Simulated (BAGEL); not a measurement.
**BCNF2 (SMILES N#CB(F)F), step by step**

Wanted: the energy (HF/def2-SV(P)), then the energy (NEVPT2(2,2)/def2-SV(P)), then the energy (CASPT2(2,2)/def2-SV(P)) of BCNF2. 

Program for the calculation: BAGEL 1.2.2.

### 1 Starting point

The species is BCNF2 (5 atoms), meant as a singlet with charge 0. SMILES: `N#CB(F)F`. The coordinates come from a PBE0-D4/def2-TZVP relaxation.

Bond lengths: N1–C2 1.150 Å, C2–B3 1.543 Å, B3–F4 1.306 Å, B3–F5 1.306 Å. Angles: N1–C2–B3 180.0°, C2–B3–F4 119.9°, C2–B3–F5 119.9°, F4–B3–F5 120.2°.

### 2 A single-point energy at HF/def2-SV(P) (density fitting with svp-jkfit) (run 1)

input.json

```json
{ "bagel": [

{
  "title": "molecule",
  "basis": "def2-sv_p_.json",
  "df_basis": "svp-jkfit",
  "geometry": [
    { "atom": "N", "xyz": [ -1.35134882,  3.38205607,  1.51367630 ] },
    { "atom": "C", "xyz": [ -0.60358419,  1.52086481,  0.67898427 ] },
    { "atom": "B", "xyz": [  0.40062194, -0.97774430, -0.44181797 ] },
    { "atom": "F", "xyz": [  2.74237055, -1.64935296, -0.04951082 ] },
    { "atom": "F", "xyz": [ -1.09358451, -2.41488101, -1.77993304 ] }
  ]
},
{
  "title": "hf"
},
{
  "title": "print",
  "file": "orbitals.molden",
  "orbitals": true
}

]}
```

The basis set def2-SV(P) is read from a file made from the Basis Set Exchange's data (not shown).

Run with:

```bash
$ BAGEL_NUM_THREADS=1 BAGEL input.json > input.out
```

What it wrote:

```text
* using 1 threads per process

  ===============================================================
  ===============================================================

  *** Geometry ***

  { "atom" : "N", "xyz" : [     -1.351349,      3.382056,      1.513676 ] },
  { "atom" : "C", "xyz" : [     -0.603584,      1.520865,      0.678984 ] },
  { "atom" : "B", "xyz" : [      0.400622,     -0.977744,     -0.441818 ] },
  { "atom" : "F", "xyz" : [      2.742371,     -1.649353,     -0.049511 ] },
  { "atom" : "F", "xyz" : [     -1.093585,     -2.414881,     -1.779933 ] },

  Number of auxiliary basis functions:      381

  Since a DF basis is specified, we compute 2- and 3-index integrals:
    o Being stored without compression. Storage requirement is 0.015 GB

  Number of basis functions:       70
  Number of electrons      :       36

    * METHOD: MOLECULE                             0.09

  *** RHF ***

  === Nuclear Repulsion ===
   133.9338699032

      * DIIS with orbital gradients will be used.

  === RHF iteration (def2-sv_p_.json) ===
      0       -315.52609727          0.02519489           0.02
      1       -315.64330949          0.01952100           0.02
      2       -315.74927979          0.00238056           0.02
      3       -315.75112487          0.00129986           0.02
      4       -315.75174973          0.00015613           0.02
      5       -315.75176828          0.00007645           0.02
      6       -315.75177387          0.00003973           0.02
      7       -315.75177615          0.00001754           0.02
      8       -315.75177669          0.00000588           0.02
      9       -315.75177674          0.00000176           0.02
     10       -315.75177674          0.00000071           0.02
     11       -315.75177674          0.00000018           0.02
     12       -315.75177674          0.00000008           0.02
     13       -315.75177674          0.00000003           0.02
     14       -315.75177674          0.00000001           0.02
     15       -315.75177674          0.00000001           0.02
    * SCF iteration converged.

    * Permanent dipole moment:
           (   -0.227877,     0.567234,     0.254443) a.u.

    * METHOD: HF                                   0.37

    * METHOD: PRINT                                0.00

  ===============================================================
```

It took 0.74 s on 1 thread of Intel Xeon 6975P-C (Granite Rapids), shared host; peak memory 0.14 GiB.

### 3 The energy at NEVPT2(2,2)/def2-SV(P) (density fitting with svp-jkfit) (run 2)

input.json: that of step 2 with these lines changed.

```diff
@@ -6,2 +6,3 @@
   "df_basis": "svp-jkfit",
+  "angstrom": false,
   "geometry": [
@@ -18,2 +19,12 @@
 {
+  "title": "nevpt2",
+  "nstate": 1,
+  "nact": 2,
+  "nclosed": 17,
+  "active": [9, 28],
+  "maxiter": 200,
+  "natocc": true,
+  "ncore": 5
+},
+{
   "title": "print",
```

The basis set def2-SV(P) is read from a file made from the Basis Set Exchange's data (not shown).

Run with:

```bash
$ BAGEL_NUM_THREADS=1 BAGEL input.json > input.out
```

What it wrote:

```text
* using 1 threads per process

  ===============================================================
  ===============================================================

  *** Geometry ***

  { "atom" : "N", "xyz" : [     -1.351349,      3.382056,      1.513676 ] },
  { "atom" : "C", "xyz" : [     -0.603584,      1.520865,      0.678984 ] },
  { "atom" : "B", "xyz" : [      0.400622,     -0.977744,     -0.441818 ] },
  { "atom" : "F", "xyz" : [      2.742371,     -1.649353,     -0.049511 ] },
  { "atom" : "F", "xyz" : [     -1.093585,     -2.414881,     -1.779933 ] },

  Number of auxiliary basis functions:      381

  Since a DF basis is specified, we compute 2- and 3-index integrals:
    o Being stored without compression. Storage requirement is 0.015 GB

[... 18 lines left out ...]
    * SCF iteration converged.
[... 1 line left out ...]
    * Permanent dipole moment:
[... 28 lines left out ...]
    * Second-order optimization converged. *

     guess   0:   closed 1.                   open ..

  === FCI iteration ===

      0  0      -315.75170400     7.51e-02      0.00
      1  0      -315.76236829     1.21e-03      0.00
      2  0 *    -315.76237322     6.41e-16      0.00

     * ci vector, state   0, <S^2> = 0.0000
       2.     0.9974882263
       .2    -0.0708324671

  === DF-NEVPT2 calculation ===

    * 3-index integral transformation done
    * assembly done

      NEVPT2 correlation energy:   -0.7022178146      0.09

          (+0)     -0.6350866871
          (+0)'    -0.0163179259
          (+1)     -0.0090300657
          (+1)'    -0.0000000000
          (+2)     -0.0001402462
          (-1)     -0.0319303120
          (-1)'     0.0000000000
          (-2)     -0.0097125778

      NEVPT2 total energy:       -316.4645910354

    * METHOD: NEVPT2                               1.16

    * METHOD: PRINT                                0.00

  ===============================================================
```

Wall time 1.9 s (1 thread of Intel Xeon 6975P-C (Granite Rapids), shared host); peak memory 0.14 GiB.

### 4 A single-point energy at CASPT2(2,2)/def2-SV(P) (density fitting with svp-jkfit) (run 3)

calc.json

```json
{ "bagel" : [

{
  "title" : "molecule",
  "basis" : "def2-sv_p_.json",
  "df_basis" : "svp-jkfit",
  "geometry" : [
    { "atom" : "N", "xyz" : [    -1.35134882,     3.38205607,     1.51367630 ] },
    { "atom" : "C", "xyz" : [    -0.60358419,     1.52086481,     0.67898427 ] },
    { "atom" : "B", "xyz" : [     0.40062194,    -0.97774430,    -0.44181797 ] },
    { "atom" : "F", "xyz" : [     2.74237055,    -1.64935296,    -0.04951082 ] },
    { "atom" : "F", "xyz" : [    -1.09358451,    -2.41488101,    -1.77993304 ] }
  ]
},

{ "title" : "hf" },

{ "title" : "casscf", "nstate" : 1, "nact" : 2, "nclosed" : 17, "active" : [9, 28], "maxiter" : 200, "natocc" : true },

{ "title" : "print", "file" : "orbitals.molden", "orbitals" : true },

{ "title" : "smith", "method" : "caspt2", "ms" : true, "xms" : true, "sssr" : true, "shift" : 0.2, "shift_imag" : true, "ncore" : 5 }

]}
```

The basis set def2-SV(P) is read from a file made from the Basis Set Exchange's data (not shown).

Run with:

```bash
$ BAGEL_NUM_THREADS=1 BAGEL calc.json > calc.out
```

What it wrote:

```text
* using 1 threads per process

  ===============================================================
  ===============================================================

  *** Geometry ***

  { "atom" : "N", "xyz" : [     -1.351349,      3.382056,      1.513676 ] },
  { "atom" : "C", "xyz" : [     -0.603584,      1.520865,      0.678984 ] },
  { "atom" : "B", "xyz" : [      0.400622,     -0.977744,     -0.441818 ] },
  { "atom" : "F", "xyz" : [      2.742371,     -1.649353,     -0.049511 ] },
  { "atom" : "F", "xyz" : [     -1.093585,     -2.414881,     -1.779933 ] },

  Number of auxiliary basis functions:      381

  Since a DF basis is specified, we compute 2- and 3-index integrals:
    o Being stored without compression. Storage requirement is 0.015 GB

[... 18 lines left out ...]
    * SCF iteration converged.
[... 1 line left out ...]
    * Permanent dipole moment:
[... 27 lines left out ...]
    * Second-order optimization converged. *
[... 9 lines left out ...]
     * ci vector, state   0, <S^2> = 0.0000
[... 16 lines left out ...]
    * Zeroth order energy : state  0       -1.5375575700
[... 4 lines left out ...]
       #      aibj      arbs      arbi      airj      risj      airs      arst      rist         Etot      error   time
[... 2 lines left out ...]
       0  -0.63464  -0.01180  -0.03248  -0.01066  -0.00022  -0.01399  -0.00000  -0.00000   -0.7037896  0.0019602   0.05
       1  -0.63514  -0.01186  -0.03260  -0.01090  -0.00024  -0.01436  -0.00000   0.00000   -0.7050981  0.0002944   0.04
       2  -0.63516  -0.01186  -0.03262  -0.01090  -0.00024  -0.01436  -0.00000  -0.00000   -0.7051351  0.0000460   0.05
       3  -0.63516  -0.01186  -0.03262  -0.01090  -0.00024  -0.01436  -0.00000   0.00000   -0.7051358  0.0000079   0.05
       4  -0.63516  -0.01186  -0.03262  -0.01090  -0.00024  -0.01436   0.00000  -0.00000   -0.7051358  0.0000017   0.05
       5  -0.63516  -0.01186  -0.03262  -0.01090  -0.00024  -0.01436  -0.00000   0.00000   -0.7051358  0.0000003   0.05

      ------------------------------------------------------------------------------------------------------------------

    * CASPT2 energy : state  0     -316.4704351485
        w/o shift correction       -316.4675089989
        reference weight              0.8345009856

    * METHOD: SMITH                                0.40

  ===============================================================
```

It took 2.2 s on 1 thread of Intel Xeon 6975P-C (Granite Rapids), shared host; peak memory 0.15 GiB.

### 5 Results

| quantity | value |
| --- | --- |
| run 1, HF/def2-SV(P): total energy | -315.75178 Eh |
| run 1, HF/def2-SV(P): dipole moment | 1.68 D |
| run 1, HF/def2-SV(P): HOMO energy | -14.01 eV |
| run 1, HF/def2-SV(P): LUMO energy | 1.68 eV |
| run 1, HF/def2-SV(P): HOMO–LUMO gap | 15.69 eV |
| run 2, NEVPT2(2,2)/def2-SV(P): total energy | -316.46459 Eh |
| run 3, CASPT2(2,2)/def2-SV(P): total energy | -316.47044 Eh |
